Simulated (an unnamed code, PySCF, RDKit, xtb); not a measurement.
# SnSiCF: a search for the lowest isomer

Only the formula SnSiCF is given (odd number of electrons). Aim: find the structure of lowest free energy at 600 K, then its properties.

Plan: many cheap relaxations first (GFN2-xTB), then density-functional screening, relaxation at B3LYP-D3(BJ)/def2-SVP, vibrations and a final energy. The numbers are computed, not measured.

6 further runs of the same task are left out: 6 set aside as unsound or not needed.

**1. Possible bonding patterns**

A program enumerates the bonding patterns with one Lewis structure each (two rings at most, one unusual centre or charged pair), with their diastereomers. O–O, O–halogen and N–halogen bonds and N–N–N chains are not drawn. That gives 7 candidates.

| label | SMILES | spin |
| --- | --- | --- |
| c228 | F[C]=[Sn]=[Si] | doublet |
| c278 | [C]#[Si][Sn][F] | doublet |
| c511 | F[Si]=[C]=[Sn] | doublet |
| c560 | [F][Sn][C]#[Si] | doublet |
| c856 | F[C]1=[Si]=[Sn]1 | doublet |
| c938 | [C]#[Sn][Si]F | doublet |
| c950 | F[C]=[Si]=[Sn] | doublet |

Candidates are built by distance geometry, with a force field where one applies, in up to four conformers (letters a to d). 16 starts with atoms placed at random are added, to find patterns that the rules miss.

**2. Search with GFN2-xTB**

All 30 starts are relaxed the same way. One of them, c862 (atoms placed at random), in full:

Input file start.xyz:

```xyz
4
c862
C      0.214340     0.966490    -0.497860
F     -0.489430    -0.096750    -1.150890
Si     0.184130    -0.854520     1.302790
Sn     1.583100    -0.470060    -0.606490
```

The run is started by

```
$ xtb start.xyz --gfn 2 --opt --uhf 1
```

What it wrote, cut to the lines that bear on the results:

```text
* xtb version 6.7.1
[...]
          :  # basis functions                  28          :
[...]
          :  # electrons                        19          :
[...]
          :  Hamiltonian                  GFN2-xTB          :
[...]
          :  net charge                          0          :
          :  unpaired electrons                  1          :
[...]
   *** convergence criteria satisfied after 27 iterations ***
[...]
   *** GEOMETRY OPTIMIZATION CONVERGED AFTER 26 ITERATIONS ***
[...]
   *** convergence criteria satisfied after 3 iterations ***
[...]
         ::                     SUMMARY                     ::
         :::::::::::::::::::::::::::::::::::::::::::::::::::::
         :: total energy             -10.597881479207 Eh    ::
         :: gradient norm              0.000133831857 Eh/a0 ::
         :: HOMO-LUMO gap              1.525882234886 eV    ::
         ::.................................................::
         :: SCC energy               -10.635631614835 Eh    ::
         :: -> isotropic ES            0.016418277626 Eh    ::
         :: -> anisotropic ES         -0.000709629669 Eh    ::
         :: -> anisotropic XC         -0.007540533580 Eh    ::
         :: -> dispersion             -0.003132673607 Eh    ::
         :: repulsion energy           0.037750135628 Eh    ::
         :: add. restraining           0.000000000000 Eh    ::
         :: total charge               0.000000000092 e     ::
         :::::::::::::::::::::::::::::::::::::::::::::::::::::
[...]
        10        1.0000           -0.2855748              -7.7709 (HOMO)
        11                         -0.2294996              -6.2450 (LUMO)
[...]
     #   Z          covCN         q      C6AA      α(0)
     1   6 C        2.551    -0.104    30.674     9.052
     2   9 F        0.784    -0.259    11.862     4.068
     3  14 Si       1.785     0.290   189.546    29.259
     4  50 Sn       1.786     0.073   469.730    46.570
[...]
     #   Z sym  total        # sym  WBO       # sym  WBO       # sym  WBO
 ---------------------------------------------------------------------------
     1   6 C    3.760 --     3 Si   1.503     4 Sn   1.309     2 F    0.947
     2   9 F    1.094 --     1 C    0.947
     3  14 Si   2.669 --     1 C    1.503     4 Sn   1.096
     4  50 Sn   2.482 --     1 C    1.309     3 Si   1.096
 ---------------------------------------------------------------------------
[...]
molecular dipole:
                 x           y           z       tot (Debye)
 q only:        0.834      -0.638       1.304
   full:        1.528      -0.519       0.560       4.342
molecular quadrupole (traceless):
[...]
          | TOTAL ENERGY              -10.597881479207 Eh   |
          | GRADIENT NORM               0.000133831857 Eh/α |
          | HOMO-LUMO GAP               1.525882234886 eV   |
           -------------------------------------------------
[...]
```

**3. What the search left**

30 of the 30 relaxations converged; 20 ended on a minimum already found. 10 distinct structures remain:

| label | start | SMILES after | spin | energy (kcal/mol) |
| --- | --- | --- | --- | --- |
| c266 | random and drawn | [F][Sn][C]#[Si] | doublet | 0.0 |
| c880 | random and drawn | F[Si]=[C]=[Sn] | doublet | 0.7 |
| c300 | random | F[Si]=[C]=[Sn] | doublet | 2.1 |
| c560b | drawn | [F][Sn][C]#[Si] | doublet | 6.2 |
| c652 | random and drawn | [F][C]1[Si][Sn]1 ‡ | doublet | 15.1 |
| c278a | drawn | [C]#[Si][Sn][F] | doublet | 19.6 |
| c278b | drawn | [C]#[Si][Sn][F] | doublet | 19.8 |
| c950b | drawn | F[C]=[Si]=[Sn] | doublet | 36.8 |
| c938a | drawn | [C]#[Sn][Si]F | doublet | 51.1 |
| c938b | drawn | [C]#[Sn][Si]F | doublet | 52.1 |

‡ marks the bonded skeleton alone, with all bonds drawn single: no Lewis structure was assigned that passes a check against the bond lengths.

GFN2-xTB has no spin polarisation, so it can't rank spin states and is rough for open shells.

**4. Screening with a density functional**

A choice of the minima (the low ones first, few conformers of a pattern, up to a cap) and the lowest that fell apart get a single point at r2SCAN-D4/def2-SVP on the tight-binding geometry, and one at HF/STO-3G for comparison. The first, c266:

Input file input.yaml:

```yaml
crystal:
  periodic: [false, false, false]
  atoms:
    - {symbol: C, position_ang: [-0.573645, -0.406373, 0.354358]}
    - {symbol: F, position_ang: [2.277923, 1.028978, -0.620488]}
    - {symbol: Si, position_ang: [-0.679020, 1.328699, 0.477101]}
    - {symbol: Sn, position_ang: [1.433262, -0.912764, -0.401511]}
basis:
  gaussian:
    orbitals: def2-SVP
magnetization:
  spin_polarized: true
  initial_magnetization: 1
hamiltonian:
  xc: r2scan
  dispersion: d4
scf:
  lower_state_search: "off"
output:
  orbitals: {seedname: orbitals}
```

The run is started by

```
$ dft run input.yaml --threads 1 --pin off --max-ram 2610MiB --events-out events.jsonl --progress --plain --runs-dir runs
```

What it wrote, cut to the lines that bear on the results:

```text
Warning: RAYON_NUM_THREADS=1 ignored (pool sized by the plan → 1); use --threads N
Functional definition: r2SCAN
  name "r2SCAN"
[...]
793 factors; their error is unknown
[...]
mean field -17453.76569888 eV, -641.4140588464 hartree, gradient 4.4e-6 eV, S^2 0.785050; 0 other end points of the search recorded, 0 dependent functions left out
reference -17453.76571056 eV, -641.4140592758 hartree; 26, 25 occupied and 46, 47 virtual orbitals, 793 factors
Total energy: -17453.79467352 eV, -641.4151236450 hartree
Checks for a lower state left out: stability, starts, cluster_reference, orbital_swaps, neighbouring_geometries, increment
```

Wall time 8.4 s (1 thread of Intel Xeon at 2.50GHz (Skylake/Cascade Lake), shared host).

Relative energies in kcal/mol, each column from its lowest structure that stays in one piece:

| label | SMILES | spin | GFN2-xTB | HF/STO-3G | r2SCAN-D4/def2-SVP |
| --- | --- | --- | --- | --- | --- |
| c880 | F[Si]=[C]=[Sn] | doublet | 0.7 | 23.0 | 0.0 |
| c300 | F[Si]=[C]=[Sn] | doublet | 2.1 | 16.8 | 1.1 |
| c652 | [F][C]1[Si][Sn]1 ‡ | doublet | 15.1 | 0.0 | 13.9 |
| c560b | [F][Sn][C]#[Si] | doublet | 6.2 | 30.3 | 24.0 |
| c266 | [F][Sn][C]#[Si] | doublet | 0.0 | 42.1 | 27.4 |
| c950b | F[C]=[Si]=[Sn] | doublet | 36.8 | 24.5 | 46.7 |
| c278a | [C]#[Si][Sn][F] | doublet | 19.6 | 63.0 | 65.8 |
| c278b | [C]#[Si][Sn][F] | doublet | 19.8 | 71.3 | 69.0 |

‡ marks the bonded skeleton alone, with all bonds drawn single: no Lewis structure was assigned that passes a check against the bond lengths.

**5. Refinement at B3LYP-D3(BJ)/def2-SVP**

3 candidates are relaxed at B3LYP-D3(BJ)/def2-SVP (chosen among the lowest in one piece). The first, c880:

Input file input.yaml:

```yaml
basis:
  gaussian: {orbitals: def2-SVP}
crystal:
  periodic: [false, false, false]
  atoms:
    - symbol: C
      position_ang: [-0.524904, -0.050263, -0.486453]
    - symbol: F
      position_ang: [1.199391, 0.308877, 1.872196]
    - symbol: Si
      position_ang: [-0.200681, 0.654996, 1.094038]
    - symbol: Sn
      position_ang: [-1.805536, -0.141190, -2.022221]
magnetization: {spin_polarized: true, initial_magnetization: 1}
hamiltonian: {xc: {name: B3LYP}, dispersion: d3bj}
relax: {f_tol: 0.003}
```

The run is started by

```
$ dft run input.yaml --threads 1 --pin off --max-ram 2610MiB --events-out events.jsonl --progress --plain --runs-dir runs
```

What it wrote, cut to the lines that bear on the results:

```text
Warning: RAYON_NUM_THREADS=1 ignored (pool sized by the plan → 1); use --threads N
[...]
Functional definition: B3LYP
  name "B3LYP"
[...]
850 factors; integrals over basis functions are off by at most 3.1e-4 eV
[...]
mean field -17457.69601342 eV, -641.5584952418 hartree, gradient 8.7e-6 eV, S^2 0.755549; 6 other end points of the search recorded, 0 dependent functions left out
[...]
reference -17457.69622280 eV, -641.5585029365 hartree; 26, 25 occupied and 46, 47 virtual orbitals, 850 factors
relax step   1: F+E_penalty+E_count = -17457.92663012 eV  Δ(F+E_penalty+E_count) = +0.000e0 eV  max|allowed force component| = 5.955e-1 eV/Å  Δτ_max = 0.0000 Å  (90 SCF iters, accepted)
[...]
relax step   6: F+E_penalty+E_count = -17457.93896172 eV  Δ(F+E_penalty+E_count) = -6.918e-6 eV  max|allowed force component| = 2.135e-3 eV/Å  Δτ_max = 0.0019 Å  (29 SCF iters, accepted)
[...]
relax step   7: F+E_penalty+E_count = -17457.93896529 eV  Δ(F+E_penalty+E_count) = -3.570e-6 eV  max|allowed force component| = 1.130e-3 eV/Å  Δτ_max = 0.0021 Å  (34 SCF iters, accepted)
850 factors; integrals over basis functions are off by at most 3.2e-4 eV
[...]
mean field -17457.70614330 eV, -641.5588675080 hartree, gradient 2.0e-5 eV, S^2 0.755510; 5 other end points of the search recorded, 0 dependent functions left out
[...]
reference -17457.70635135 eV, -641.5588751537 hartree; 26, 25 occupied and 46, 47 virtual orbitals, 850 factors
Total energy: -17457.93917335 eV, -641.5674312043 hartree
Atom 0 at    -0.492068    -0.052722    -0.494740 Å, force     0.000218    -0.000397    -0.000374 eV/Å
Atom 1 at     1.177489     0.312395     1.877085 Å, force    -0.001061     0.000014    -0.001130 eV/Å
Atom 2 at    -0.204666     0.644183     1.062395 Å, force     0.000304     0.000166     0.000639 eV/Å
Atom 3 at    -1.812486    -0.131435    -1.987180 Å, force     0.000538     0.000218     0.000865 eV/Å
Dipole moment:    -0.477976     0.068304    -0.365190 e Å
```

Wall time 74 s (1 thread of Intel Xeon at 2.50GHz (Skylake/Cascade Lake), shared host).

Energy change by step (eV): 0.0000, -0.0088, -0.0118, -0.0122, -0.0123, -0.0123, -0.0123.

After the run. Bond lengths: C1–Si3 1.730 Å, F2–Si3 1.638 Å, C1–Sn4 1.994 Å. Angles: C1–Si3–F2 120.4°, Si3–C1–Sn4 143.1°.

**6. Ranking at B3LYP-D3(BJ)/def2-SVP**

| label | spin | r2SCAN-D4/def2-SVP (kcal/mol) | B3LYP-D3(BJ)/def2-SVP, relaxed (kcal/mol) | time | note |
| --- | --- | --- | --- | --- | --- |
| c880 | doublet | 0.0 | 0.0 | 74 s |  |
| c300 | doublet | 1.1 | 0.0 | 85 s | same minimum as c880 |
| c652 | doublet | 13.9 | 10.0 | 68 s |  |

c880: Bond lengths: C1–Si3 1.730 Å, F2–Si3 1.638 Å, C1–Sn4 1.994 Å. Angles: C1–Si3–F2 120.4°, Si3–C1–Sn4 143.1°.

c300: Bond lengths: C1–Si3 1.730 Å, F2–Si3 1.638 Å, C1–Sn4 1.994 Å. Angles: C1–Si3–F2 120.4°, Si3–C1–Sn4 143.0°.

c652: Bond lengths: C1–F2 1.320 Å, C1–Si3 1.745 Å, C1–Sn4 2.231 Å. Angles: F2–C1–Si3 150.1°, F2–C1–Sn4 125.6°, Si3–C1–Sn4 84.2°.

**7. Vibrations and thermal terms**

The lowest few in one piece go on as finalists. Harmonic vibrations at B3LYP-D3(BJ)/def2-SVP test each finalist and give the zero-point energy and the thermal terms. The first, c880:

Input file input.yaml:

```yaml
basis:
  gaussian:
    orbitals: def2-SVP
crystal:
  periodic: [false, false, false]
  atoms:
    - {symbol: C, position_ang: [-0.492068, -0.052722, -0.494740]}
    - {symbol: F, position_ang: [1.177489, 0.312395, 1.877085]}
    - {symbol: Si, position_ang: [-0.204666, 0.644183, 1.062395]}
    - {symbol: Sn, position_ang: [-1.812486, -0.131435, -1.987180]}
hamiltonian:
  xc: {name: B3LYP}
  dispersion: d3bj
phonons: {}
magnetization:
  spin_polarized: true
  initial_magnetization: 1
scf:
  lower_state_search: "off"
```

The run is started by

```
$ dft run input.yaml --threads 1 --pin off --max-ram 2610MiB --events-out events.jsonl --progress --plain --runs-dir runs
```

What it wrote, cut to the lines that bear on the results:

```text
Warning: RAYON_NUM_THREADS=1 ignored (pool sized by the plan → 1); use --threads N
[... 2 set-up lines as earlier in the session ...]
[...]
849 factors; integrals over basis functions are off by at most 3.2e-4 eV
[...]
mean field -17457.70614314 eV, -641.5588675023 hartree, gradient 6.1e-6 eV, S^2 0.755510; 0 other end points of the search recorded, 0 dependent functions left out
[...]
reference -17457.70635117 eV, -641.5588751471 hartree; 26, 25 occupied and 46, 47 virtual orbitals, 849 factors
[...]
849 factors; integrals over basis functions are off by at most 3.2e-4 eV
[...]
mean field -17457.70610140 eV, -641.5588659684 hartree, gradient 1.2e-6 eV, S^2 0.755509; 0 other end points of the search recorded, 0 dependent functions left out
[...]
reference -17457.70630944 eV, -641.5588736137 hartree; 26, 25 occupied and 46, 47 virtual orbitals, 849 factors
[...]
849 factors; integrals over basis functions are off by at most 3.2e-4 eV
mean field -17457.70617711 eV, -641.5588687504 hartree, gradient 2.5e-6 eV, S^2 0.755518; 0 other end points of the search recorded, 0 dependent functions left out
[...]
reference -17457.70638515 eV, -641.5588763960 hartree; 26, 25 occupied and 46, 47 virtual orbitals, 849 factors
Total energy: -17457.93917315 eV, -641.5674311971 hartree
Atom 0 at    -0.492068    -0.052722    -0.494740 Å, force     0.000234    -0.000389    -0.000343 eV/Å
Atom 1 at     1.177489     0.312395     1.877085 Å, force    -0.001049     0.000006    -0.001131 eV/Å
Atom 2 at    -0.204666     0.644183     1.062395 Å, force     0.000285     0.000168     0.000624 eV/Å
Atom 3 at    -1.812486    -0.131435    -1.987180 Å, force     0.000529     0.000215     0.000851 eV/Å
Dipole moment:    -0.477975     0.068302    -0.365192 e Å
Vibrations: 43.57 66.48 210.51 444.26 843.08 1116.22 cm⁻¹, zero-point energy 0.168874 eV
Checks for a lower state left out: stability, starts, cluster_reference, orbital_swaps, neighbouring_geometries, increment
```

It took 2.4 min on 1 thread of Intel Xeon at 2.50GHz (Skylake/Cascade Lake), shared host.

**8. Thermal terms of the finalists**

At 600 K and 1 atm, ideal gas, rigid rotor and harmonic oscillator:

| label | SMILES | spin | point group | lowest mode (cm⁻¹) | zero-point (kcal/mol) | G − E (kcal/mol) |
| --- | --- | --- | --- | --- | --- | --- |
| c880 | F[Si]=[C]=[Sn] | doublet | Cs | 44 | 3.9 | -43.2 |
| c652 | [F][C]1[Si][Sn]1 ‡ | doublet | Cs | 193 | 4.7 | -39.7 |

‡ marks the bonded skeleton alone, with all bonds drawn single: no Lewis structure was assigned that passes a check against the bond lengths.

**9. The final energy**

Single points at CCSD(T)/def2-SVP on the refined geometries decide the order.

c880, CCSD(T)/def2-SVP:

Input file input.yaml:

```yaml
crystal:
  periodic: [false, false, false]
  atoms:
    - symbol: C
      position_ang: [-0.492068, -0.052722, -0.494740]
    - symbol: F
      position_ang: [1.177489, 0.312395, 1.877085]
    - symbol: Si
      position_ang: [-0.204666, 0.644183, 1.062395]
    - symbol: Sn
      position_ang: [-1.812486, -0.131435, -1.987180]
basis:
  gaussian: {orbitals: def2-SVP}
magnetization: {spin_polarized: true, initial_magnetization: 1}
correlation: {method: ccsd_t, frozen_orbitals: {C: 1, F: 1, Sn: 4, Si: 5}}
scf: {omitted_lower_state_checks: [cluster_reference]}
```

The run is started by

```
$ dft run input.yaml --threads 1 --pin off --max-ram 2610MiB --events-out events.jsonl --progress --plain --runs-dir runs
```

What it wrote, cut to the lines that bear on the results:

```text
Warning: RAYON_NUM_THREADS=1 ignored (pool sized by the plan → 1); use --threads N
Functional definition: HF
  name "HF"
[...]
780 factors; integrals over basis functions are off by at most 6.7e-4 eV
[...]
mean field -17396.38676288 eV, -639.3054218415 hartree, gradient 2.1e-6 eV, S^2 1.249802; 15 other end points of the search recorded, 0 dependent functions left out
11 core orbitals not correlated: weight in the atoms' cores, before any rotation towards them, 1.000 or more for the frozen orbitals, at most 0.000 for the correlated occupied ones
reference -17396.38676288 eV, -639.3054218415 hartree; 15, 14 occupied and 46, 47 virtual orbitals, 780 factors
second order -11.91571036 eV of doubles, -0.00000000 eV of singles
cycle   1  -12.24121223 eV  change   -3.3e-1 eV  update   1.5e-1
[...]
cycle  19  -13.34719826 eV  change   -2.2e-5 eV  update   1.4e-5
perturbative correction -0.59384276 eV, -0.0218233188 hartree
Total energy: -17410.32780390 eV, -639.8177456493 hartree
Checks for a lower state left out: cluster_reference
```

It took 81 s on 1 thread of Intel Xeon at 2.50GHz (Skylake/Cascade Lake), shared host.

**10. c880 at MP2/def2-TZVPP**

Input file input.yaml:

```yaml
crystal:
  periodic: [false, false, false]
  atoms:
    - symbol: C
      position_ang: [-0.492068, -0.052722, -0.494740]
    - symbol: F
      position_ang: [1.177489, 0.312395, 1.877085]
    - symbol: Si
      position_ang: [-0.204666, 0.644183, 1.062395]
    - symbol: Sn
      position_ang: [-1.812486, -0.131435, -1.987180]
basis:
  gaussian:
    orbitals: def2-TZVPP
magnetization:
  spin_polarized: true
  initial_magnetization: 1
total_charge: 0
correlation:
  method: mp2
  frozen_orbitals: {C: 1, F: 1, Sn: 4, Si: 5}
```

The run is started by

```
$ dft run input.yaml --threads 1 --pin off --max-ram 2610MiB --events-out events.jsonl --progress --plain --runs-dir runs
```

What it wrote, cut to the lines that bear on the results:

```text
Warning: RAYON_NUM_THREADS=1 ignored (pool sized by the plan → 1); use --threads N
[... 2 set-up lines as earlier in the session ...]
[...]
1136 factors; integrals over basis functions are off by at most 7.7e-4 eV
[...]
mean field -17404.24665661 eV, -639.5942676085 hartree, gradient 2.3e-6 eV, S^2 1.338726; 16 other end points of the search recorded, 0 dependent functions left out
11 core orbitals not correlated: weight in the atoms' cores, before any rotation towards them, 1.000 or more for the frozen orbitals, at most 0.000 for the correlated occupied ones
reference -17404.24665661 eV, -639.5942676085 hartree; 15, 14 occupied and 128, 129 virtual orbitals, 1136 factors
second order -20.55838179 eV of doubles, -0.00000000 eV of singles
Total energy: -17424.80503840 eV, -640.3497742041 hartree
```

It took 3.6 min on 1 thread of Intel Xeon at 2.50GHz (Skylake/Cascade Lake), shared host.

**11. c652 at CCSD(T)/def2-SVP**

Input file input.yaml:

```yaml
crystal:
  periodic: [false, false, false]
  atoms:
    - {symbol: C, position_ang: [0.664687, 0.070150, 0.294167]}
    - {symbol: F, position_ang: [1.577038, -0.763970, 0.756554]}
    - {symbol: Si, position_ang: [0.234935, 1.623897, -0.374177]}
    - {symbol: Sn, position_ang: [-1.519489, -0.354478, 0.127145]}
basis:
  gaussian: {orbitals: def2-SVP}
magnetization: {spin_polarized: true, initial_magnetization: 1}
correlation: {method: ccsd_t, frozen_orbitals: {C: 1, F: 1, Sn: 4, Si: 5}}
scf: {omitted_lower_state_checks: [cluster_reference]}
```

The run is started by

```
$ dft run input.yaml --threads 1 --pin off --max-ram 2610MiB --events-out events.jsonl --progress --plain --runs-dir runs
```

What it wrote, cut to the lines that bear on the results:

```text
Warning: RAYON_NUM_THREADS=1 ignored (pool sized by the plan → 1); use --threads N
[... 2 set-up lines as earlier in the session ...]
[...]
782 factors; integrals over basis functions are off by at most 9.2e-4 eV
[...]
mean field -17395.68452855 eV, -639.2796152057 hartree, gradient 4.4e-6 eV, S^2 0.845343; 9 other end points of the search recorded, 0 dependent functions left out
11 core orbitals not correlated: weight in the atoms' cores, before any rotation towards them, 1.000 or more for the frozen orbitals, at most 0.000 for the correlated occupied ones
reference -17395.68452855 eV, -639.2796152057 hartree; 15, 14 occupied and 46, 47 virtual orbitals, 782 factors
second order -12.97172243 eV of doubles, -0.00000000 eV of singles
cycle   1  -12.97894311 eV  change   -7.2e-3 eV  update   1.3e-1
[...]
cycle  14  -13.63222026 eV  change   -1.0e-5 eV  update   3.3e-5
perturbative correction -0.63305241 eV, -0.0232642471 hartree
Total energy: -17409.94980122 eV, -639.8038543071 hartree
Checks for a lower state left out: cluster_reference
```

It took 35 s on 1 thread of Intel Xeon at 2.50GHz (Skylake/Cascade Lake), shared host.

The reference is strongly spin-contaminated for c880 (⟨S²⟩ 1.25), c880 (⟨S²⟩ 1.34), so the correlated energies there are unreliable.

**12. Free energies and the winner**

Energies in kcal/mol from c880; G adds the thermal terms to the CCSD(T)/def2-SVP energy. The columns left of the relaxed level are at the tight-binding geometries.

| label | SMILES | spin | GFN2-xTB | HF/STO-3G | r2SCAN-D4/def2-SVP | B3LYP-D3(BJ)/def2-SVP | HF/def2-SVP | MP2/def2-SVP | CCSD(T)/def2-SVP | G | share at equilibrium | T1 |
| --- | --- | --- | --- | --- | --- | --- | --- | --- | --- | --- | --- | --- |
| c880 | F[Si]=[C]=[Sn] | doublet | 0.0 | 0.0 | 0.0 | 0.0 | 0.0 | 0.0 | 0.0 | 0.0 | 100.0 % | 0.075 |
| c652 | [F][C]1[Si][Sn]1 ‡ | doublet | 14.4 | -23.0 | 13.9 | 10.0 | 16.2 | -8.2 | 8.7 | 12.2 | < 0.1 % | 0.028 |

‡ marks the bonded skeleton alone, with all bonds drawn single: no Lewis structure was assigned that passes a check against the bond lengths.

Lowest found: c880, `F[Si]=[C]=[Sn]`, a doublet of point group Cs. Bond lengths: C1–Si3 1.730 Å, F2–Si3 1.638 Å, C1–Sn4 1.994 Å. Angles: C1–Si3–F2 120.4°, Si3–C1–Sn4 143.1°.

```xyz
4

C    -0.4921   -0.0527   -0.4947
F     1.1775    0.3124    1.8771
Si   -0.2047    0.6442    1.0624
Sn   -1.8125   -0.1314   -1.9872
```

(Continued in part 2 of 2.)
